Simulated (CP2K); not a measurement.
# PBE/TZV2P-MOLOPT-PBE-GTH (core potential) run of CH6FNSi (SMILES NC(F)[SiH3])

What is the energy change on altering one bond length of CH6FNSi at PBE/TZV2P-MOLOPT-PBE-GTH (core potential)? 

The calculation is run with CP2K 2026.2.

1 further run of the same task is left out (set aside as unsound or not needed).

## (1) The system as given

The species is CH6FNSi (10 atoms), meant as a singlet with charge 0. As SMILES, `NC(F)[SiH3]`. The shape is that of a PBE0-D4/def2-TZVP optimisation. This is one conformer, not always the lowest.

Bond lengths: N1–C2 1.404 Å, C2–F3 1.424 Å, C2–Si4 1.905 Å, N1–H5 1.010 Å, N1–H6 1.011 Å, C2–H7 1.095 Å, Si4–H8 1.488 Å, Si4–H9 1.485 Å, Si4–H10 1.484 Å. Some angles: N1–C2–F3 112.9°, N1–C2–Si4 111.4°, F3–C2–Si4 107.5°, N1–C2–H7 109.0°, F3–C2–H7 104.9°, Si4–C2–H7 111.0°, C2–N1–H5 113.5°, C2–N1–H6 113.8°, C2–Si4–H8 108.0°, C2–Si4–H9 109.4°.

## (2) The energy at PBE/TZV2P-MOLOPT-PBE-GTH (core potential)

job.inp

```
&GLOBAL
  PROJECT_NAME job
  RUN_TYPE ENERGY
  PRINT_LEVEL MEDIUM
&END
&FORCE_EVAL
  METHOD QUICKSTEP
  &DFT
    BASIS_SET_FILE_NAME BASIS_MOLOPT_UZH
    POTENTIAL_FILE_NAME POTENTIAL_UZH
    CHARGE 0
    MULTIPLICITY 1
    ! Quickstep
    &QS
      METHOD GPW
      EPS_DEFAULT 1.0E-10
    &END
    &MGRID
      CUTOFF 400
      REL_CUTOFF 50
      NGRIDS 4
    &END
    &POISSON
      PERIODIC NONE
      POISSON_SOLVER MULTIPOLE
    &END
    &SCF
      SCF_GUESS ATOMIC
      EPS_SCF 1.0E-06
      MAX_SCF 100
      ADDED_MOS 3
      &DIAGONALIZATION
        ALGORITHM STANDARD
      &END
      &MIXING
        METHOD BROYDEN_MIXING
        ALPHA 0.3
        NBUFFER 8
      &END
    &END
    ! functional
    &XC
      &XC_FUNCTIONAL PBE
      &END
    &END
    ! extra output
    &PRINT
      &MOMENTS
        PERIODIC F
        REFERENCE COM
        MAX_MOMENT 1
      &END
      &MO ON
        ENERGIES T
        OCCUPATION_NUMBERS T
        NDIGITS 6
        &EACH
          QS_SCF 0
        &END
        ADD_LAST NUMERIC
      &END
      &HIRSHFELD OFF
      &END
    &END
  &END
  ! structure
  &SUBSYS
    &CELL
      ABC [angstrom] 9.6 10.8 10.4
      PERIODIC NONE
    &END
    &COORD
      N     -0.709300     1.106200    -0.683700
      C      0.455500     0.478500    -0.215300
      F      1.309800     0.039200    -1.266300
      Si     0.043500    -1.040200     0.858700
      H     -1.314600     0.492200    -1.210300
      H     -0.533600     1.953500    -1.206700
      H      1.050900     1.206200     0.345400
      H     -0.942300    -1.872100     0.117600
      H     -0.551100    -0.588800     2.142400
      H      1.274200    -1.825900     1.121100
    &END
    &TOPOLOGY
      &CENTER_COORDINATES
      &END
    &END
    &KIND N
      BASIS_SET TZV2P-MOLOPT-PBE-GTH-q5
      POTENTIAL GTH-PBE-q5
    &END
    &KIND C
      BASIS_SET TZV2P-MOLOPT-PBE-GTH-q4
      POTENTIAL GTH-PBE-q4
    &END
    &KIND F
      BASIS_SET TZV2P-MOLOPT-PBE-GTH-q7
      POTENTIAL GTH-PBE-q7
    &END
    &KIND Si
      BASIS_SET TZV2P-MOLOPT-PBE-GTH-q4
      POTENTIAL GTH-PBE-q4
    &END
    &KIND H
      BASIS_SET TZV2P-MOLOPT-PBE-GTH-q1
      POTENTIAL GTH-PBE-q1
    &END
  &END
&END
```

The run is started by

```
OMP_NUM_THREADS=1 cp2k.psmp job.inp > job.out
```

Output:

```text
CP2K| version string:                                       CP2K version 2026.2
[...]
 GLOBAL| Method name                                                        CP2K
[...]
 GLOBAL| Run type                                                         ENERGY
[...]
 DFT| Spin restricted Kohn-Sham (RKS) calculation                            RKS
 DFT| Multiplicity                                                             1
[...]
 DFT| Charge                                                                   0
[...]
 FUNCTIONAL| PBE:
 QS| Method:                                                                 GPW
[...]
 QS| Density cutoff [a.u.]:                                                200.0
[...]
 QS| Relative density cutoff [a.u.]:                                        25.0
[...]
                             - Atoms:                                         10
[...]
                             - Spherical basis functions:                    200
[...]
 Number of electrons:                                                         26
[...]
     1 NoMix/Diag. 0.30E+00    2.1     0.74145325       -46.9790658411 -4.70E+01
[...]
    22 Broy./Diag. 0.30E+00    3.3     0.00000077       -47.3473322481  1.68E-06
  *** SCF run converged in    22 steps ***
[...]
  Overlap energy of the core charge distribution:               0.00000052993476
  Self energy of the core charge distribution:               -121.22872331988880
  Core Hamiltonian energy:                                     34.86992795616359
  Hartree energy:                                              51.30586724116933
  Exchange-correlation energy:                                -12.29440465551839
  Total energy:                                               -47.34733224813949
[...]
                     Mulliken Population Analysis
 #  Atom  Element  Kind  Atomic population                           Net charge
       1     N        1          5.136942                             -0.136942
       2     C        2          3.550164                              0.449836
       3     F        3          7.347281                             -0.347281
       4     Si       4          3.626491                              0.373509
       5     H        5          1.009758                             -0.009758
       6     H        5          1.024119                             -0.024119
       7     H        5          1.020220                             -0.020220
       8     H        5          1.099603                             -0.099603
       9     H        5          1.093298                             -0.093298
      10     H        5          1.092125                             -0.092125
 # Total charge                             26.000000                 -0.000000
[...]
  Dipole moment [Debye]
    X= -0.9146220E+00 Y=  0.8806623E+00 Z=  0.9553916E-01  Total=      1.2732742
 ENERGY| Total FORCE_EVAL ( QS ) energy [hartree]            -47.347332248139494
[...]
```

Wall time 70 s (1 thread of Intel Xeon at 2.70GHz, shared host); peak memory 1.5 GiB.

## (3) The distorted shape at the same level

calc.inp

```
&GLOBAL
  PROJECT_NAME calc
  RUN_TYPE ENERGY
  PRINT_LEVEL MEDIUM
&END GLOBAL

&FORCE_EVAL
  METHOD Quickstep
  &DFT
    BASIS_SET_FILE_NAME BASIS_MOLOPT_UZH
    POTENTIAL_FILE_NAME POTENTIAL_UZH
    &QS
      METHOD GPW
      EPS_DEFAULT 1.0E-10
    &END QS
    &MGRID
      CUTOFF 400
      REL_CUTOFF 50
      NGRIDS 4
    &END MGRID
    &POISSON
      PERIODIC NONE
      POISSON_SOLVER MULTIPOLE
    &END POISSON
    &SCF
      SCF_GUESS ATOMIC
      EPS_SCF 1.0E-06
      MAX_SCF 150
      ADDED_MOS 5
      &DIAGONALIZATION
        ALGORITHM STANDARD
      &END DIAGONALIZATION
      &MIXING
        METHOD BROYDEN_MIXING
        ALPHA 0.3
        NBUFFER 8
      &END MIXING
    &END SCF
    &XC
      &XC_FUNCTIONAL PBE
      &END XC_FUNCTIONAL
    &END XC
    &PRINT
      &MOMENTS
        PERIODIC F
        REFERENCE COM
        MAX_MOMENT 1
      &END MOMENTS
      &MO ON
        ENERGIES T
        OCCUPATION_NUMBERS T
        NDIGITS 6
        &EACH
          QS_SCF 0
        &END EACH
        ADD_LAST NUMERIC
      &END MO
      &HIRSHFELD OFF
      &END HIRSHFELD
    &END PRINT
  &END DFT
  &SUBSYS
    &CELL
      ABC 10.6 11.3 10.7
      PERIODIC NONE
    &END CELL
    &COORD
      N     -1.641118     1.608348    -1.058411
      C      0.455500     0.478500    -0.215300
      F      1.309800     0.039200    -1.266300
      Si     0.043500    -1.040200     0.858700
      H     -2.246418     0.994348    -1.585011
      H     -1.465418     2.455648    -1.581411
      H      1.050900     1.206200     0.345400
      H     -0.942300    -1.872100     0.117600
      H     -0.551100    -0.588800     2.142400
      H      1.274200    -1.825900     1.121100
    &END COORD
    &TOPOLOGY
      &CENTER_COORDINATES
      &END CENTER_COORDINATES
    &END TOPOLOGY
    &KIND N
      BASIS_SET TZV2P-MOLOPT-PBE-GTH-q5
      POTENTIAL GTH-PBE-q5
    &END KIND
    &KIND C
      BASIS_SET TZV2P-MOLOPT-PBE-GTH-q4
      POTENTIAL GTH-PBE-q4
    &END KIND
    &KIND F
      BASIS_SET TZV2P-MOLOPT-PBE-GTH-q7
      POTENTIAL GTH-PBE-q7
    &END KIND
    &KIND Si
      BASIS_SET TZV2P-MOLOPT-PBE-GTH-q4
      POTENTIAL GTH-PBE-q4
    &END KIND
    &KIND H
      BASIS_SET TZV2P-MOLOPT-PBE-GTH-q1
      POTENTIAL GTH-PBE-q1
    &END KIND
  &END SUBSYS
&END FORCE_EVAL
```

The run is started by

```
OMP_NUM_THREADS=1 cp2k.psmp -i calc.inp > calc.out 2>&1
```

Output (excerpt; [...] marks lines left out):

```text
CP2K| version string:                                       CP2K version 2026.2
[...]
 GLOBAL| Method name                                                        CP2K
[...]
 GLOBAL| Run type                                                         ENERGY
[...]
 DFT| Spin restricted Kohn-Sham (RKS) calculation                            RKS
 DFT| Multiplicity                                                             1
[...]
 DFT| Charge                                                                   0
[...]
 FUNCTIONAL| PBE:
 QS| Method:                                                                 GPW
[...]
 QS| Density cutoff [a.u.]:                                                200.0
[...]
 QS| Relative density cutoff [a.u.]:                                        25.0
[...]
                             - Atoms:                                         10
[...]
                             - Spherical basis functions:                    200
[...]
 Number of electrons:                                                         26
[...]
     1 NoMix/Diag. 0.30E+00    2.5     0.71374587       -46.6857529396 -4.67E+01
[...]
    24 Broy./Diag. 0.30E+00    3.6     0.00000092       -47.2016115711  3.59E-06
  *** SCF run converged in    24 steps ***
[...]
  Overlap energy of the core charge distribution:               0.00000051541349
  Self energy of the core charge distribution:               -121.22872331988880
  Core Hamiltonian energy:                                     34.24127565146137
  Hartree energy:                                              51.83901750911980
  Exchange-correlation energy:                                -12.05318192715655
  Total energy:                                               -47.20161157105068
[...]
                     Mulliken Population Analysis
 #  Atom  Element  Kind  Atomic population                           Net charge
       1     N        1          5.219630                             -0.219630
       2     C        2          3.751413                              0.248587
       3     F        3          7.281866                             -0.281866
       4     Si       4          3.587117                              0.412883
[...]
  Dipole moment [Debye]
    X=  0.6585297E+00 Y= -0.4240662E+00 Z=  0.6424673E+00  Total=      1.0130438
 ENERGY| Total FORCE_EVAL ( QS ) energy [hartree]            -47.201611571050684
[...]
```

Wall time 85 s (1 thread of Intel Xeon at 2.70GHz, shared host); peak memory 1.7 GiB.

## (4) Results

Level: PBE/TZV2P-MOLOPT-PBE-GTH (core potential).

| quantity | value |
| --- | --- |
| first shape: total energy | -47.34733 Eh |
| first shape: dipole moment | 1.27 D |
| first shape: HOMO energy | -6.52 eV |
| first shape: LUMO energy | -0.21 eV |
| first shape: HOMO–LUMO gap | 6.31 eV |
| distorted shape: total energy | -47.20161 Eh |
| distorted shape: dipole moment | 1.01 D |
| distorted shape: HOMO energy | -5.45 eV |
| distorted shape: LUMO energy | -4.22 eV |
| distorted shape: HOMO–LUMO gap | 1.24 eV |
| energy change with the N1–C2 bond stretched from 1.404 to 2.526 Å | 3.965 eV |

One bond (distorted shape) is far stretched, which a spin-restricted single reference describes badly; a broken-symmetry solution may lie lower. With the N1–C2 bond stretched from 1.404 to 2.526 Å the energy rises by 3.97 eV (383 kJ/mol). The first shape isn't relaxed at this level, so the change isn't measured from a minimum. A restricted reference can't describe the breaking bond well at this length.
